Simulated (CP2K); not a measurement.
# AlSnH5O (SMILES [OH][SnH2][AlH2]): PM6

Aim: the vertical singlet–triplet gap of AlSnH5O at PM6, from 2 runs. 

The results are computed with CP2K 2026.2.

1 further run of the same task is left out (set aside as unsound or not needed).

### 1 Starting point

AlSnH5O: 8 atoms, total charge 0, spin state singlet. As SMILES, `[OH][SnH2][AlH2]`. The shape comes from a force field and isn't a relaxed structure. This is one conformer, not always the lowest.

Bond lengths: O1–Sn2 1.939 Å, Sn2–Al3 2.620 Å, O1–H4 0.962 Å, Sn2–H5 1.765 Å, Sn2–H6 1.763 Å, Al3–H7 1.569 Å, Al3–H8 1.668 Å. Angles: O1–Sn2–Al3 107.2°, O1–Sn2–H5 109.8°, O1–Sn2–H6 110.7°, Al3–Sn2–H5 109.4°, Al3–Sn2–H6 110.2°, Sn2–O1–H4 104.0°, Sn2–Al3–H7 122.5°, Sn2–Al3–H8 119.0°, H5–Sn2–H6 109.5°, H7–Al3–H8 118.6°.

### 2 A single-point energy at PM6

Input file molecule.xyz:

```xyz
8

O     -2.039500     0.462400    -0.604100
Sn    -0.220200     0.953100    -0.147100
Al     1.003000    -1.231400     0.625300
H     -1.934700    -0.233500    -1.259400
H      0.595800     1.611800    -1.567000
H     -0.205200     2.149800     1.147400
H      0.284900    -2.625200     0.676800
H      2.608000    -1.144200     1.072200
```

Input file job.inp:

```
&GLOBAL
 PROJECT_NAME job
 RUN_TYPE ENERGY
 PRINT_LEVEL MEDIUM
&END GLOBAL

&FORCE_EVAL
 METHOD QS
 &DFT
  CHARGE 0
  MULTIPLICITY 1
  # Quickstep
  &QS
   METHOD PM6
   EPS_DEFAULT 1.0E-10
   &SE
    &COULOMB
     CUTOFF [angstrom] 50
     RC_RANGE [angstrom] 0
    &END COULOMB
    &EXCHANGE
     CUTOFF [angstrom] 50
     RC_RANGE [angstrom] 0
    &END EXCHANGE
   &END SE
  &END QS
  &POISSON
   PERIODIC NONE
   POISSON_SOLVER ANALYTIC
  &END POISSON
  # SCF settings
  &SCF
   SCF_GUESS ATOMIC
   EPS_SCF 1.0E-06
   MAX_SCF 80
   ADDED_MOS 4
   &DIAGONALIZATION
    ALGORITHM STANDARD
   &END DIAGONALIZATION
   &MIXING
    METHOD DIRECT_P_MIXING
    ALPHA 0.4
   &END MIXING
  &END SCF
  # extra output
  &PRINT
   &MOMENTS
    PERIODIC F
    REFERENCE COM
    MAX_MOMENT 1
   &END MOMENTS
   &MO ON
    ENERGIES T
    OCCUPATION_NUMBERS T
    NDIGITS 6
    &EACH
     QS_SCF 0
    &END EACH
    ADD_LAST NUMERIC
   &END MO
   &HIRSHFELD OFF
   &END HIRSHFELD
  &END PRINT
 &END DFT
 &SUBSYS
  # vacuum box
  &CELL
   ABC [angstrom] 20.6 20.8 18.7
   PERIODIC NONE
  &END CELL
  &TOPOLOGY
   COORD_FILE_NAME molecule.xyz
   COORD_FILE_FORMAT XYZ
   &CENTER_COORDINATES
   &END CENTER_COORDINATES
  &END TOPOLOGY
 &END SUBSYS
&END FORCE_EVAL
```

Launch:

```bash
$ OMP_NUM_THREADS=1 cp2k.psmp -i job.inp > job.out 2>&1
```

Output (excerpt; [...] marks lines left out):

```text
CP2K| version string:                                       CP2K version 2026.2
[...]
 GLOBAL| Method name                                                        CP2K
[...]
 GLOBAL| Run type                                                         ENERGY
[...]
                             - Atoms:                                          8
[...]
                             - Spherical basis functions:                     22
[...]
 Number of electrons:                                                         18
[...]
     1 P_Mix/Diag. 0.40E+00    0.0     0.75164411       -13.8673755794 -1.39E+01
[...]
    16 DIIS/Diag.  0.16E-06    0.0     0.00000071       -17.8057653915 -1.44E-11
  *** SCF run converged in    16 steps ***
  Core-core repulsion energy [eV]:                            641.59966072949578
  Core Hamiltonian energy [eV]:                              -785.78597750265385
  Two-electron integral energy [eV]:                         -680.66640030680082
  Electronic energy [eV]:                                   -1126.11917765605426
  Total energy [eV]:                                         -484.51951692655848
  Atomic reference energy [eV]:                               483.22085133103582
  Heat of formation [kcal/mol]:                               -29.94794245596174
[...]
 SE_DIPOLE| Moment [Debye]         -2.78273302       0.33939056       0.32382013
 SE_DIPOLE| Derivative [a.u.]       0.00000000       0.00000000       0.00000000
 ENERGY| Total FORCE_EVAL ( QS ) energy [hartree]            -17.805765391450997
[...]
```

Run time: 0.84 s. Hardware: 1 thread of Intel Xeon 6975P-C (Granite Rapids), shared host; peak memory 0.19 GiB.

### 3 The triplet at the same level

molecule.xyz is that of step 2.

Input file molecule.inp:

```
&GLOBAL
  PROJECT_NAME molecule
  RUN_TYPE ENERGY
  PRINT_LEVEL MEDIUM
&END GLOBAL

&FORCE_EVAL
  METHOD QUICKSTEP
  &DFT
    CHARGE 0
    MULTIPLICITY 3
    LSD T
    &QS
      METHOD PM6
      EPS_DEFAULT 1.0E-10
      &SE
        &COULOMB
          CUTOFF [angstrom] 50
          RC_RANGE [angstrom] 0
        &END COULOMB
        &EXCHANGE
          CUTOFF [angstrom] 50
          RC_RANGE [angstrom] 0
        &END EXCHANGE
      &END SE
    &END QS
    &POISSON
      PERIODIC NONE
      POISSON_SOLVER ANALYTIC
    &END POISSON
    &SCF
      SCF_GUESS ATOMIC
      EPS_SCF 1.0E-06
      MAX_SCF 40
      &OT ON
        MINIMIZER DIIS
        PRECONDITIONER FULL_ALL
      &END OT
      &OUTER_SCF
        EPS_SCF 1.0E-06
        MAX_SCF 10
      &END OUTER_SCF
    &END SCF
    &PRINT
      &MOMENTS
        PERIODIC F
        REFERENCE COM
        MAX_MOMENT 1
      &END MOMENTS
      &MO_CUBES
        NLUMO 3
        NHOMO -1
        WRITE_CUBE F
      &END MO_CUBES
      &HIRSHFELD OFF
      &END HIRSHFELD
    &END PRINT
  &END DFT
  &SUBSYS
    &CELL
      ABC [angstrom] 20.6 20.8 18.7
      PERIODIC NONE
    &END CELL
    &TOPOLOGY
      COORD_FILE_NAME molecule.xyz
      COORD_FILE_FORMAT XYZ
      &CENTER_COORDINATES
      &END CENTER_COORDINATES
    &END TOPOLOGY
  &END SUBSYS
&END FORCE_EVAL
```

Launch:

```bash
$ OMP_NUM_THREADS=1 cp2k.psmp -i molecule.inp > molecule.out 2>&1
```

Output (excerpt; [...] marks lines left out):

```text
CP2K| version string:                                       CP2K version 2026.2
[...]
 GLOBAL| Method name                                                        CP2K
[...]
 GLOBAL| Run type                                                         ENERGY
[...]
                             - Atoms:                                          8
[...]
                             - Spherical basis functions:                     22
[...]
 Number of electrons:                                                         10
[...]
     1 OT DIIS     0.15E+00    0.0     0.15469153       -14.9106556824 -1.49E+01
[...]
    40 OT DIIS     0.15E+00    0.0     0.00000093       -17.6726432910 -1.04E-10
  *** SCF run converged in    40 steps ***
  Core-core repulsion energy [eV]:                            641.59966072949578
  Core Hamiltonian energy [eV]:                              -753.31575836510967
  Two-electron integral energy [eV]:                         -738.36196543232199
  Electronic energy [eV]:                                   -1122.49674108127056
  Total energy [eV]:                                         -480.89708035177489
  Atomic reference energy [eV]:                               483.22085133103582
  Heat of formation [kcal/mol]:                                53.58743606334793
[...]
 SE_DIPOLE| Moment [Debye]          0.08931565       1.07345810       0.97927243
 SE_DIPOLE| Derivative [a.u.]       0.00000000       0.00000000       0.00000000
 *** WARNING in qs_scf_post_se.F:140 :: Printing of MO cube files not ***
 *** implemented for Semi-Empirical method.                           ***
 ENERGY| Total FORCE_EVAL ( QS ) energy [hartree]            -17.672643291013948
[...]
```

Run time: 1.6 s. Hardware: 1 thread of Intel Xeon 6975P-C (Granite Rapids), shared host; peak memory 0.19 GiB.

### 4 What came out

At PM6:

```
                                        quantity           value
                           singlet: total energy    -17.80577 Eh
                          singlet: dipole moment          2.82 D
                            singlet: HOMO energy        -9.46 eV
                            singlet: LUMO energy         0.07 eV
                          singlet: HOMO–LUMO gap         9.53 eV
                      singlet: heat of formation  -29.9 kcal/mol
                           triplet: total energy    -17.67264 Eh
                          triplet: dipole moment          1.46 D
                      triplet: heat of formation   53.6 kcal/mol
vertical energy of the triplet above the singlet        3.622 eV
```

**Reading.** At this shape the triplet lies 3.62 eV (84 kcal/mol) above the singlet.
